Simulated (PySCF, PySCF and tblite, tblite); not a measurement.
**C5H9BSi: a path driven as rotation about a bond, and NMR exchange**

Aim: the barrier and rate of rotation about a bond in C5H9BSi (`C#CC[SiH2]BC=C`), and what it does to NMR lines.

Computed with tblite 0.8.0 (tight binding) and PySCF 2.14.0 (DFT, with response routines of our own); each step states its level. Atoms count from 0 throughout.

## Step 1: The starting structure

16 atoms, charge 0, multiplicity 1; geometry from: force field or distance geometry start.

Bonds of the start (Å): B4–C5 1.57, B4–H12 1.18, C0–C1 1.20, C0–H7 1.07, C1–C2 1.47, C2–H8 1.11, C2–H9 1.12, C2–Si3 1.85, C5–C6 1.34, C5–H13 1.08, C6–H14 1.09, C6–H15 1.08, Si3–B4 1.93, Si3–H10 1.48, Si3–H11 1.48.

## Step 2: GFN2-xTB relaxation, start minimum

Job settings and geometry (Å):

```
{"job": {"xc": "GFN2-xTB", "basis": "xTB", "kind": "relax"}, "charge": 0, "multiplicity": 1}
C     -2.544600     1.146000     0.437000
C     -2.134900     0.101300     0.018500
C     -1.609600    -1.184500    -0.468300
Si    -0.100800    -1.682700     0.485300
B      1.376300    -0.483000     0.138900
C      1.297400     1.019600     0.572800
C      2.306300     1.869900     0.331700
H     -2.917100     2.077200     0.802100
H     -1.352900    -1.084900    -1.544300
H     -2.405700    -1.959400    -0.350700
H      0.287100    -3.047800     0.078900
H     -0.404000    -1.693000     1.934900
H      2.344100    -0.900200    -0.383600
H      0.420700     1.374900     1.088700
H      2.225000     2.909700     0.656900
H      3.205000     1.546000    -0.165200
```

The run is started by

```
> OMP_NUM_THREADS=1 python ens_run.py task.json out
```

The driver reads the study from task.json and runs its stages one after another.

What it wrote:

```text
step      E/eV     max force
  0    -492.61583    1.983
  1    -492.69652    2.178
  2    -492.69370    2.895
  3    -492.74340    0.376
  4    -492.75341    0.293
  5    -492.77415    0.532
  6    -492.78397    0.286
  7    -492.79348    0.196
  8    -492.80024    0.302
  9    -492.80602    0.221
 10    -492.80948    0.148
 11    -492.81163    0.101
 12    -492.81293    0.097
 13    -492.81386    0.079
 14    -492.81459    0.073
 15    -492.81516    0.063
 16    -492.81553    0.043
 17    -492.81575    0.043
 18    -492.81593    0.041
 19    -492.81609    0.029
 20    -492.81620    0.025
 21    -492.81627    0.019
 22    -492.81632    0.022
 23    -492.81638    0.021
 24    -492.81644    0.020
 25    -492.81648    0.017
 26    -492.81651    0.015
 27    -492.81655    0.018
 28    -492.81659    0.018
 29    -492.81662    0.015
 30    -492.81664    0.011
 31    -492.81666    0.014
 32    -492.81669    0.020
 33    -492.81673    0.019
 34    -492.81676    0.014
 35    -492.81679    0.011
 36    -492.81681    0.012
 37    -492.81684    0.017
 38    -492.81688    0.022
 39    -492.81694    0.022
 40    -492.81702    0.024
 41    -492.81711    0.027
 42    -492.81721    0.029
 43    -492.81731    0.033
 44    -492.81742    0.036
 45    -492.81752    0.032
 46    -492.81761    0.030
 47    -492.81768    0.019
 48    -492.81775    0.025
 49    -492.81784    0.033
 50    -492.81796    0.034
 51    -492.81807    0.031
 52    -492.81816    0.020
 53    -492.81822    0.022
 54    -492.81830    0.031
 55    -492.81838    0.031
 56    -492.81847    0.027
 57    -492.81854    0.022
 58    -492.81858    0.017
 59    -492.81862    0.019
 60    -492.81868    0.019
 61    -492.81876    0.023
 62    -492.81885    0.034
 63    -492.81895    0.037
 64    -492.81906    0.029
 65    -492.81917    0.050
 66    -492.81923    0.073
 67    -492.81933    0.033
 68    -492.81940    0.032
 69    -492.81947    0.023
 70    -492.81952    0.030
 71    -492.81957    0.025
 72    -492.81968    0.017
 73    -492.81974    0.017
 74    -492.81979    0.013
 75    -492.81981    0.014
 76    -492.81984    0.015
 77    -492.81987    0.017
 78    -492.81991    0.016
 79    -492.81993    0.010
 80    -492.81995    0.010
 81    -492.81996    0.011
 82    -492.81998    0.015
 83    -492.82000    0.014
 84    -492.82002    0.010
 85    -492.82004    0.011
 86    -492.82006    0.015
 87    -492.82009    0.018
 88    -492.82014    0.017
 89    -492.82019    0.021
 90    -492.82026    0.024
 91    -492.82035    0.023
 92    -492.82048    0.029
 93    -492.82066    0.032
 94    -492.82086    0.038
 95    -492.82099    0.050
 96    -492.82117    0.034
 97    -492.82128    0.023
 98    -492.82139    0.020
 99    -492.82148    0.027
100    -492.82159    0.033
101    -492.82168    0.025
102    -492.82173    0.012
103    -492.82175    0.011
104    -492.82177    0.014
105    -492.82178    0.011
106    -492.82181    0.009
107    -492.82183    0.015
108    -492.82187    0.015
109    -492.82190    0.014
110    -492.82195    0.018
111    -492.82200    0.020
112    -492.82205    0.020
113    -492.82209    0.015
114    -492.82212    0.012
115    -492.82215    0.011
116    -492.82217    0.011
117    -492.82220    0.014
118    -492.82222    0.014
119    -492.82226    0.014
120    -492.82230    0.014
121    -492.82234    0.012
122    -492.82237    0.010
123    -492.82238    0.009
124    -492.82240    0.008
125    -492.82242    0.012
126    -492.82243    0.014
127    -492.82245    0.012
128    -492.82246    0.010
129    -492.82247    0.016
130    -492.82248    0.016
131    -492.82248    0.006
132    -492.82249    0.008
133    -492.82250    0.008
134    -492.82250    0.008
135    -492.82251    0.008
136    -492.82253    0.011
137    -492.82255    0.015
138    -492.82257    0.014
139    -492.82259    0.009
140    -492.82260    0.006
141    -492.82261    0.005
142    -492.82261    0.007
143    -492.82262    0.008
144    -492.82263    0.006
145    -492.82263    0.005
146    -492.82264    0.005
147    -492.82264    0.006
148    -492.82265    0.006
149    -492.82265    0.004
150    -492.82265    0.004
151    -492.82265    0.003
152    -492.82266    0.004
153    -492.82266    0.004
154    -492.82266    0.002
```

Hardware: 1 thread of Intel Xeon at 2.50GHz, shared host.

Relaxing gained 0.207 eV and moved the atoms by 0.24 Å on average (rms).

## Step 3: Relaxed scan, rotation

Job settings and geometry (Å):

```
{"job": {"xc": "GFN2-xTB", "basis": "xTB", "coordinate": [["t", [3, 4, 5, 6], 0.25], ["t", [3, 4, 5, 13], 0.25], ["t", [12, 4, 5, 6], 0.25], ["t", [12, 4, 5, 13], 0.25]], "kind": "drive"}, "charge": 0, "multiplicity": 1}
C     -2.492563     1.160189     0.349290
C     -2.139113     0.065649     0.013639
C     -1.681488    -1.242235    -0.367306
Si    -0.001916    -1.689420     0.484565
B      1.375964    -0.406083    -0.056831
C      1.291879     1.061993     0.410357
C      2.348093     1.871594     0.522483
H     -2.826105     2.113459     0.632204
H     -1.568620    -1.278739    -1.453431
H     -2.437777    -1.978098    -0.089419
H      0.200105    -3.105100     0.107404
H     -0.311170    -1.734781     1.927930
H      2.283618    -0.710667    -0.737654
H      0.331970     1.463474     0.723463
H      2.279649     2.876142     0.913397
H      3.339876     1.541567     0.253582
```

What it wrote:

```text
point  coordinate     E/eV
  0     81.600     -492.81856
  1     96.600     -492.81340
  2    111.600     -492.81246
  3    126.500     -492.80327
  4    141.400     -492.78005
  5    156.500     -492.76752
  6    171.600     -492.75443
  7    186.700     -492.75608
  8    201.800     -492.76963
  9    216.800     -492.78736
 10    231.700     -492.79780
 11    246.600     -492.79546
```

Hardware: 1 thread of Intel Xeon at 2.50GHz, shared host.

The highest point is number 6, 1.5 kcal/mol above the first.

## Step 4: Nudged elastic band, leg 1

Changed since step 3:

```diff
@@ -1,2 +1,2 @@
-{"job": {"xc": "GFN2-xTB", "basis": "xTB", "coordinate": [["t", [3, 4, 5, 6], 0.25], ["t", [3, 4, 5, 13], 0.25], ["t", [12, 4, 5, 6], 0.25], ["t", [12, 4, 5, 13], 0.25]], "kind": "drive"}, "charge": 0, "multiplicity": 1}
+{"job": {"xc": "GFN2-xTB", "basis": "xTB", "kind": "neb"}, "charge": 0, "multiplicity": 1}
 C     -2.492563     1.160189     0.349290
```

What it wrote:

```text
image   E - E0 / eV
  0       0.0000
  1       0.0140
  2       0.0485
  3       0.0655
  4       0.0266
  5       0.0106
  6      -0.0019
```

Hardware: 1 thread of Intel Xeon at 2.50GHz, shared host.

The highest point is number 3, 1.5 kcal/mol above the first.

## Step 5: Saddle search, leg 1

Job settings and geometry (Å):

```
{"job": {"xc": "GFN2-xTB", "basis": "xTB", "kind": "saddle"}, "charge": 0, "multiplicity": 1}
C     -2.176195     1.344687     0.209438
C     -1.845929     0.298864    -0.271501
C     -1.423952    -0.960371    -0.826403
Si    -0.031762    -1.777691     0.223135
B      1.574272    -0.673231     0.479045
C      1.526489     0.858939     0.613444
C      1.516654     1.824691    -0.294632
H     -2.486123     2.259892     0.616810
H     -1.073781    -0.797595    -1.848444
H     -2.284792    -1.629906    -0.879780
H      0.196494    -3.073483    -0.454386
H     -0.666753    -2.131607     1.509912
H      2.614709    -1.192356     0.647010
H      1.515447     1.170423     1.659433
H      1.493571     2.870167    -0.032811
H      1.551651     1.608576    -1.350272
```

What it wrote:

```text
step      E/eV     max force
  0    -492.75713   0.0204
  1    -492.75730   0.0790
  2    -492.75729   0.0217
  3    -492.75726   0.0103
  4    -492.75715   0.0440
  5    -492.75720   0.0107
  6    -492.75722   0.0070
  7    -492.75721   0.0134
  8    -492.75716   0.0235
  9    -492.75713   0.0295
 10    -492.75719   0.0315
 11    -492.75742   0.0181
 12    -492.75789   0.0173
 13    -492.75855   0.0315
 14    -492.75918   0.0656
 15    -492.75871   0.0402
 16    -492.75887   0.0184
 17    -492.75928   0.0089
 18    -492.75983   0.0161
 19    -492.76038   0.0264
 20    -492.76083   0.0488
 21    -492.76140   0.0123
 22    -492.76211   0.0301
 23    -492.76163   0.0059
 24    -492.76206   0.0081
 25    -492.76249   0.0104
 26    -492.76292   0.0062
 27    -492.76347   0.0182
 28    -492.76403   0.0281
 29    -492.76460   0.0396
 30    -492.76518   0.0509
 31    -492.76544   0.0258
 32    -492.76608   0.0384
 33    -492.76671   0.0470
 34    -492.76734   0.0500
 35    -492.76760   0.0894
 36    -492.76769   0.0164
 37    -492.76802   0.0139
 38    -492.76849   0.0217
 39    -492.76890   0.0341
 40    -492.76921   0.0622
 41    -492.76956   0.0247
 42    -492.77004   0.0309
 43    -492.77041   0.0628
 44    -492.77027   0.0098
 45    -492.77046   0.0309
 46    -492.77037   0.0024
lowest wavenumbers (cm-1): -89.6 16.7 56.5 88.0 131.2 211.9
```

Hardware: 1 thread of Intel Xeon at 2.50GHz, shared host.

Point group C1; 1 imaginary mode, 90i cm⁻¹, carried by C6, H13, H15, C5. It was not shown to link both ends.

## Step 6: Saddle search, leg 1

Job settings and geometry (Å):

```
{"job": {"xc": "GFN2-xTB", "basis": "xTB", "kind": "saddle"}, "charge": 0, "multiplicity": 1}
C     -2.192459     1.333624     0.192432
C     -1.860044     0.282112    -0.275061
C     -1.441342    -0.987117    -0.809165
Si    -0.031638    -1.776576     0.239019
B      1.583624    -0.671349     0.403020
C      1.480023     0.851419     0.591846
C      1.620889     1.858708    -0.257946
H     -2.498667     2.256551     0.585140
H     -1.110611    -0.845870    -1.841160
H     -2.298886    -1.662657    -0.830261
H      0.156164    -3.103643    -0.385740
H     -0.632782    -2.056353     1.559124
H      2.643600    -1.171572     0.468539
H      1.224661     1.111861     1.620000
H      1.503574     2.888510     0.037630
H      1.853894     1.692354    -1.297419
```

What it wrote:

```text
step      E/eV     max force
  0    -492.75443   0.0277
  1    -492.75664   0.0531
  2    -492.75749   0.0731
  3    -492.75844   0.1210
  4    -492.75866   0.1163
  5    -492.75952   0.1711
  6    -492.76200   0.0591
  7    -492.76199   0.1547
  8    -492.76224   0.0356
  9    -492.76277   0.0420
 10    -492.76345   0.0200
 11    -492.76414   0.0284
 12    -492.76486   0.0370
 13    -492.76562   0.0496
 14    -492.76615   0.0998
 15    -492.76579   0.0530
 16    -492.76600   0.0267
 17    -492.76639   0.0135
 18    -492.76693   0.0245
 19    -492.76748   0.0266
 20    -492.76802   0.0430
 21    -492.76845   0.0197
 22    -492.76904   0.0329
 23    -492.76957   0.0574
 24    -492.77010   0.0589
 25    -492.76989   0.1177
 26    -492.77032   0.0268
 27    -492.77062   0.0212
 28    -492.77092   0.0244
 29    -492.77116   0.0260
 30    -492.77132   0.0323
 31    -492.77150   0.0128
 32    -492.77155   0.0121
 33    -492.77159   0.0107
 34    -492.77160   0.0081
 35    -492.77160   0.0112
 36    -492.77161   0.0000
lowest wavenumbers (cm-1): -89.5 18.2 52.2 89.0 133.2 204.9
```

Hardware: 1 thread of Intel Xeon at 2.50GHz, shared host.

Point group C1; 1 imaginary mode, 90i cm⁻¹, carried by C6, H13, H15, C5. It was not shown to link both ends.

## Step 7: Shieldings, start: PBE/pcSseg-1 in methanol

Job settings and geometry (Å):

```
{"job": {"kind": "nmr", "xc": "PBE", "basis": "pcSseg-1", "solvent": "methanol", "pop": false}, "charge": 0, "multiplicity": 1}
C     -2.492563     1.160189     0.349290
C     -2.139113     0.065649     0.013639
C     -1.681488    -1.242235    -0.367306
Si    -0.001916    -1.689420     0.484565
B      1.375964    -0.406083    -0.056831
C      1.291879     1.061993     0.410357
C      2.348093     1.871594     0.522483
H     -2.826105     2.113459     0.632204
H     -1.568620    -1.278739    -1.453431
H     -2.437777    -1.978098    -0.089419
H      0.200105    -3.105100     0.107404
H     -0.311170    -1.734781     1.927930
H      2.283618    -0.710667    -0.737654
H      0.331970     1.463474     0.723463
H      2.279649     2.876142     0.913397
H      3.339876     1.541567     0.253582
```

What it wrote:

```text
coarse grid: 13720 points
cycle   1  E = -509.5170002211  dE =  4.645e-01  |g| = 6.009e-01  |ddm| = 3.790e+00
cycle   2  E = -509.4389996624  dE =  7.800e-02  |g| = 7.911e-01  |ddm| = 1.415e+00
cycle   3  E = -509.6158804726  dE = -1.769e-01  |g| = 1.296e-01  |ddm| = 9.200e-01
cycle   4  E = -509.6195138662  dE = -3.633e-03  |g| = 5.930e-02  |ddm| = 1.347e-01
cycle   5  E = -509.6203647431  dE = -8.509e-04  |g| = 2.128e-02  |ddm| = 6.015e-02
cycle   6  E = -509.6204927694  dE = -1.280e-04  |g| = 7.262e-03  |ddm| = 2.239e-02
cycle   7  E = -509.6205025951  dE = -9.826e-06  |g| = 3.843e-03  |ddm| = 7.450e-03
cycle   8  E = -509.6205066094  dE = -4.014e-06  |g| = 5.334e-04  |ddm| = 3.294e-03
final grid: 127528 points
cycle   9  E = -509.6765862996  dE = -3.688e-05  |g| = 1.148e-02  |ddm| = 5.517e-02
cycle  10  E = -509.6765500765  dE =  3.622e-05  |g| = 1.616e-02  |ddm| = 2.598e-02
cycle  11  E = -509.6766222418  dE = -7.217e-05  |g| = 1.771e-03  |ddm| = 1.531e-02
cycle  12  E = -509.6766230942  dE = -8.524e-07  |g| = 6.556e-04  |ddm| = 2.182e-03
cycle  13  E = -509.6766231932  dE = -9.901e-08  |g| = 2.623e-04  |ddm| = 6.101e-04
cycle  14  E = -509.6766232106  dE = -1.731e-08  |g| = 4.936e-05  |ddm| = 2.252e-04
cycle  15  E = -509.6766232110  dE = -4.210e-10  |g| = 3.088e-05  |ddm| = 5.939e-05
converged SCF energy = -509.6766232110

GIAO shielding tensors (ppm)
atom      isotropic    diamagn.    paramagn.     s11        s22        s33       span
  0 C      111.692     256.589    -144.897     39.020     46.346    249.711    210.691
  1 C       91.655     263.606    -171.951    -10.725     -1.791    287.481    298.206
  2 C      181.502     254.682     -73.180    166.981    172.229    205.295     38.314
  3 Si     412.179     881.606    -469.427    397.356    402.417    436.765     39.409
  4 B        4.077     196.992    -192.915    -89.252    -25.544    127.027    216.280
  5 C       22.566     259.143    -236.577    -98.801     -1.665    168.163    266.964
  6 C       30.327     252.284    -221.957    -66.466      1.005    156.441    222.907
  7 H       29.999      35.363      -5.364     24.570     25.284     40.144     15.574
  8 H       29.420      29.599      -0.179     24.506     28.021     35.733     11.227
  9 H       29.220      25.538       3.682     23.665     27.940     36.054     12.389
 10 H       27.618      29.023      -1.405     24.562     25.258     33.033      8.470
 11 H       27.569      29.307      -1.738     24.937     26.085     31.685      6.749
 12 H       22.766      31.267      -8.500     14.308     26.474     27.517     13.208
 13 H       22.956      35.163     -12.207     17.628     22.515     28.726     11.098
 14 H       24.560      29.460      -4.900     21.226     24.938     27.517      6.292
 15 H       25.112      29.688      -4.576     22.033     25.184     28.119      6.086
```

It took 51 s on 1 thread of Intel Xeon at 2.50GHz, shared host; peak memory 0.69 GiB.

Key values: HOMO -6.18 eV, LUMO -3.35 eV; dipole 1.57 D.

## Step 8: Shieldings, saddle of leg 1: PBE/pcSseg-1 in methanol

Job settings and geometry (Å):

```
{"job": {"kind": "nmr", "xc": "PBE", "basis": "pcSseg-1", "solvent": "methanol", "pop": false}, "charge": 0, "multiplicity": 1}
C     -2.448439     1.067610     0.822992
C     -1.998465     0.234938     0.088925
C     -1.423691    -0.774054    -0.762149
Si    -0.014763    -1.729446     0.138647
B      1.403986    -0.519308     0.765290
C      1.406449     0.956914     0.332133
C      1.968515     1.582173    -0.692766
H     -2.865689     1.801772     1.444995
H     -1.025681    -0.291156    -1.657926
H     -2.211033    -1.459378    -1.080653
H      0.436736    -2.732402    -0.849407
H     -0.679889    -2.506999     1.203396
H      2.225446    -0.888718     1.518036
H      0.794225     1.562864     1.002974
H      1.852698     2.640088    -0.865949
H      2.579597     1.055102    -1.408540
```

What it wrote:

```text
coarse grid: 13720 points
cycle   1  E = -509.5029371324  dE =  4.870e-01  |g| = 6.251e-01  |ddm| = 3.796e+00
cycle   2  E = -509.4190384260  dE =  8.390e-02  |g| = 8.265e-01  |ddm| = 1.512e+00
cycle   3  E = -509.6114035761  dE = -1.924e-01  |g| = 7.894e-02  |ddm| = 9.935e-01
cycle   4  E = -509.6129083263  dE = -1.505e-03  |g| = 3.996e-02  |ddm| = 1.151e-01
cycle   5  E = -509.6131998144  dE = -2.915e-04  |g| = 2.164e-02  |ddm| = 4.316e-02
cycle   6  E = -509.6133164827  dE = -1.167e-04  |g| = 5.720e-03  |ddm| = 1.886e-02
cycle   7  E = -509.6133243460  dE = -7.863e-06  |g| = 2.007e-03  |ddm| = 5.840e-03
final grid: 127528 points
cycle   8  E = -509.6695593154  dE = -3.013e-05  |g| = 1.286e-02  |ddm| = 5.463e-02
cycle   9  E = -509.6694697843  dE =  8.953e-05  |g| = 2.231e-02  |ddm| = 3.128e-02
cycle  10  E = -509.6695959441  dE = -1.262e-04  |g| = 5.840e-03  |ddm| = 2.037e-02
cycle  11  E = -509.6696047002  dE = -8.756e-06  |g| = 7.662e-04  |ddm| = 4.660e-03
cycle  12  E = -509.6696048128  dE = -1.126e-07  |g| = 3.938e-04  |ddm| = 8.867e-04
cycle  13  E = -509.6696048545  dE = -4.174e-08  |g| = 8.634e-05  |ddm| = 3.598e-04
cycle  14  E = -509.6696048564  dE = -1.913e-09  |g| = 1.695e-05  |ddm| = 8.889e-05
cycle  15  E = -509.6696048565  dE = -8.117e-11  |g| = 3.803e-06  |ddm| = 2.195e-05
converged SCF energy = -509.6696048565

GIAO shielding tensors (ppm)
atom      isotropic    diamagn.    paramagn.     s11        s22        s33       span
  0 C      113.960     256.692    -142.732     37.703     48.654    255.522    217.819
  1 C       92.034     263.506    -171.472    -12.280     -2.315    290.698    302.978
  2 C      182.942     254.899     -71.957    170.615    175.494    202.717     32.102
  3 Si     406.693     881.839    -475.146    354.411    404.404    461.266    106.854
  4 B      -16.882     196.552    -213.435   -119.557    -57.726    126.636    246.193
  5 C       20.376     261.299    -240.924    -81.940     21.857    121.209    203.149
  6 C       71.188     253.169    -181.981    -18.838     56.750    175.652    194.490
  7 H       30.257      35.398      -5.141     24.815     25.243     40.714     15.899
  8 H       29.382      31.398      -2.016     25.191     27.614     35.342     10.151
  9 H       29.581      26.234       3.347     24.354     27.952     36.438     12.084
 10 H       27.165      28.687      -1.522     23.801     25.264     32.431      8.630
 11 H       27.280      28.834      -1.555     23.769     26.089     31.981      8.212
 12 H       21.066      29.155      -8.088     11.171     25.069     26.958     15.787
 13 H       23.820      33.085      -9.265     19.457     23.343     28.659      9.202
 14 H       26.098      30.116      -4.018     23.289     25.990     29.016      5.727
 15 H       26.618      31.164      -4.546     24.488     26.194     29.171      4.683
```

Wall time 73 s (1 thread of Intel Xeon at 2.50GHz, shared host); peak memory 0.7 GiB.

Key values: HOMO -6.08 eV, LUMO -3.14 eV; dipole 0.87 D.

The fields below are evaluated on a grid from the run's orbitals.

Frontier orbitals at PBE/pcSseg-1, with the share of their density that lies nearest to each atom:

```
orbital  energy (eV)                                     lies on
   HOMO        -6.08    C6 22 %; C0, C5 about 14 % each; Si3 8 %
   LUMO        -3.14  B4 58 %; H12 12 %; H10, H13 about 6 % each
```

ELF in a plane through or near 4 of the atoms.

Ten even steps from '0' (0.00) to '9' (1.00):
```
0000000000000000000000000000
0000000000000000000000000000
0000000000000000000000000000
0000000000000000000000000000
0000000000000000122210000000
0000046620000013455532000000
0000799981000013566643100000
0001899994210003566643100000
0000378866651001477521000000
0000156337751004556532000000
0000699973210016723999810000
0000499940000126776899700000
0000023100001233332111000000
0000000000001599972000000000
0000000000002899996000000000
0000000000002999997100000000
0000000000000489972000000000
0000000000000001000000000000
0000000000000000000000000000
0000000000000000000000000000
```
The map spans 11.0 Å across and 11.2 Å up, centred on the molecule. Atoms in the plane (x, y in Å): C2 (1.6, -0.2), C6 (-2.5, 0.5), H10 (0.7, -2.7), H14 (-2.9, 1.5).

On the surface of density 0.002 e/bohr³ the electrostatic potential runs from -1.03 V near C0 to 1.45 V near B4.

(Part 1 of 2 ends here.)
